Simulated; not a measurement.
# CH3BrSn: rigid scan of one bond length

How does the energy of CH3BrSn change as one bond is stretched? Aim: a rigid scan of one bond length, for CH3BrSn, run from a script.

Computed with an electronic-structure code, driven from Python. Level of theory: Hartree-Fock/def2-SVP.

## (1) Starting point

Bond lengths: C1–Sn2 2.098 Å, Sn2–Br3 2.500 Å, C1–H4 1.067 Å, C1–H5 1.107 Å, C1–H6 1.183 Å. Angles: C1–Sn2–Br3 107.5°, Sn2–C1–H4 112.1°, Sn2–C1–H5 113.5°, Sn2–C1–H6 109.6°, H4–C1–H5 106.9°, H4–C1–H6 108.5°, H5–C1–H6 105.8°.

The script holds or builds the structure itself.

## (2) The script

The input, ch3brsn.py:

```python
import dft
import numpy as np

molecule = (
    dft.Crystal.molecule()
    .atom("C", (-0.4228, 0.4646, -0.3422))
    .atom("Sn", (0.3081, -0.3382, 1.453))
    .atom("Br", (1.8987, -2.1744, 0.8629))
    .atom("H", (-0.92, -0.268, -0.9371))
    .atom("H", (0.3637, 0.9152, -0.9771))
    .atom("H", (-1.1855, 1.3368, -0.1057))
)

symbols = [site.symbol for site in molecule.cartesian_sites]
start = np.array([site.position_ang for site in molecule.cartesian_sites])
axis = (start[1] - start[0]) / np.linalg.norm(start[1] - start[0])
moving = [1, 2]
lengths, energies = [1.846, 1.93, 2.014, 2.098, 2.182, 2.266, 2.35, 2.476], []
for length in lengths:
    xyz = start.copy()
    xyz[moving] += (length - np.linalg.norm(start[1] - start[0])) * axis
    point = dft.Crystal.molecule()
    for symbol, place in zip(symbols, xyz):
        point = point.atom(symbol, place.tolist())
    setup = (
        point.calculation()
        .basis(gaussian="def2-SVP")
        .functional("hf")
    )
    r = setup.run(threads=1).report
    energies.append(r["free_energy_ev"])
    print(f"r = {length:6.3f} A  E = {energies[-1]:.5f} eV  <S^2> = {abs(r['mean_field']['state']['spin_squared']):.3f}")

fit = np.polynomial.Polynomial.fit(lengths, np.array(energies) - min(energies), 4).convert()
roots = [r.real for r in fit.deriv().roots() if abs(r.imag) < 1e-9 and fit.deriv(2)(r.real) > 0]
r_e = min(roots, key=lambda r: abs(r - lengths[int(np.argmin(energies))]))
print(f"minimum of the fit at {r_e:.4f} A, force constant {fit.deriv(2)(r_e):.2f} eV/A^2")
```

## (3) The input behind the calls

The package turns the script's settings into the engine's input (first run):

```yaml
crystal:
  periodic: [false, false, false]
  atoms:
    - { symbol: C, position_ang: [-0.4228, 0.4646, -0.3422] }
    - { symbol: Sn, position_ang: [0.22031995441155722, -0.24178486715227548, 1.2373990452313963] }
    - { symbol: Br, position_ang: [1.8109199544115573, -2.077984867152275, 0.6472990452313963] }
    - { symbol: H, position_ang: [-0.92, -0.268, -0.9371] }
    - { symbol: H, position_ang: [0.3637, 0.9152, -0.9771] }
    - { symbol: H, position_ang: [-1.1855, 1.3368, -0.1057] }
basis:
  gaussian:
    orbitals: def2-SVP
hamiltonian:
  xc: hf
```

## (4) Launch

Started as:

```bash
$ python ch3brsn.py
```

The program printed:

```text
r =  1.846 A  E = -76872.86653 eV  <S^2> = 0.000
r =  1.930 A  E = -76873.49716 eV  <S^2> = 0.000
r =  2.014 A  E = -76873.87858 eV  <S^2> = 0.000
r =  2.098 A  E = -76874.07953 eV  <S^2> = 0.000
r =  2.182 A  E = -76874.15021 eV  <S^2> = 0.000
r =  2.266 A  E = -76874.12726 eV  <S^2> = 0.000
r =  2.350 A  E = -76874.03749 eV  <S^2> = 0.000
r =  2.476 A  E = -76873.81904 eV  <S^2> = 0.000
minimum of the fit at 2.1985 A, force constant 12.05 eV/A^2
```

Run time: 16 s. Hardware: 1 thread of Intel Xeon Platinum 8259CL at 2.50GHz (Skylake/Cascade Lake), shared host; peak memory 0.25 GiB.

## (5) Inputs of later runs

The engine's inputs for some of the other runs:

Run 3, against run 1:

```diff
@@ -5,2 +5,2 @@
-    - { symbol: Sn, position_ang: [0.22031995441155722, -0.24178486715227548, 1.2373990452313963] }
-    - { symbol: Br, position_ang: [1.8109199544115573, -2.077984867152275, 0.6472990452313963] }
+    - { symbol: Sn, position_ang: [0.2788487476624464, -0.3060712472614749, 1.3811545379718482] }
+    - { symbol: Br, position_ang: [1.8694487476624464, -2.142271247261475, 0.7910545379718481] }
```

Run 4, against run 1:

```diff
@@ -5,2 +5,2 @@
-    - { symbol: Sn, position_ang: [0.22031995441155722, -0.24178486715227548, 1.2373990452313963] }
-    - { symbol: Br, position_ang: [1.8109199544115573, -2.077984867152275, 0.6472990452313963] }
+    - { symbol: Sn, position_ang: [0.30811314428789105, -0.33821443731607465, 1.4530322843420744] }
+    - { symbol: Br, position_ang: [1.898713144287891, -2.1744144373160745, 0.8629322843420743] }
```

Run 5, against run 1:

```diff
@@ -5,2 +5,2 @@
-    - { symbol: Sn, position_ang: [0.22031995441155722, -0.24178486715227548, 1.2373990452313963] }
-    - { symbol: Br, position_ang: [1.8109199544115573, -2.077984867152275, 0.6472990452313963] }
+    - { symbol: Sn, position_ang: [0.3373775409133357, -0.37035762737067446, 1.5249100307123005] }
+    - { symbol: Br, position_ang: [1.9279775409133357, -2.206557627370674, 0.9348100307123004] }
```

Lines on the test bed's own set-up are left out of the output.

## (6) The runs side by side

The 8 runs, in the order started:

| run | distance (Å) | energy from run 5 (eV) | SCF cycles | CPU time (s) |
| --- | --- | --- | --- | --- |
| 1 | 1.85 | 1.2837 | 12 | 1.9 |
| 2 | 1.93 | 0.6530 | 12 | 2 |
| 3 | 2.01 | 0.2716 | 12 | 2 |
| 4 | 2.10 | 0.0707 | 12 | 1.9 |
| 5 | 2.18 | 0.0000 | 12 | 1.9 |
| 6 | 2.27 | 0.0229 | 12 | 1.8 |
| 7 | 2.35 | 0.1127 | 13 | 1.9 |
| 8 | 2.48 | 0.3312 | 13 | 1.9 |

## (7) What came out

| quantity | value |
| --- | --- |
| bond length at the fit's minimum | 2.1985 Å |
| runs compared | 8 |
| range of energy | 1.284 eV |
| lowest point, distance (Å) | 2.18 |

In words: The curve has its lowest point inside the range, at 2.18. The ends stand 1.28 and 0.331 eV above it. The distance scanned is the script's pair 0, 1. What to keep in mind:
- The rest of the molecule is held rigid at a force-field or estimated start geometry, and the basis set is modest; single-reference methods fail as a bond breaks.
- def2 sets replace the cores of elements past krypton by effective core potentials.
- The orbitals are restricted, so S² is zero by construction.
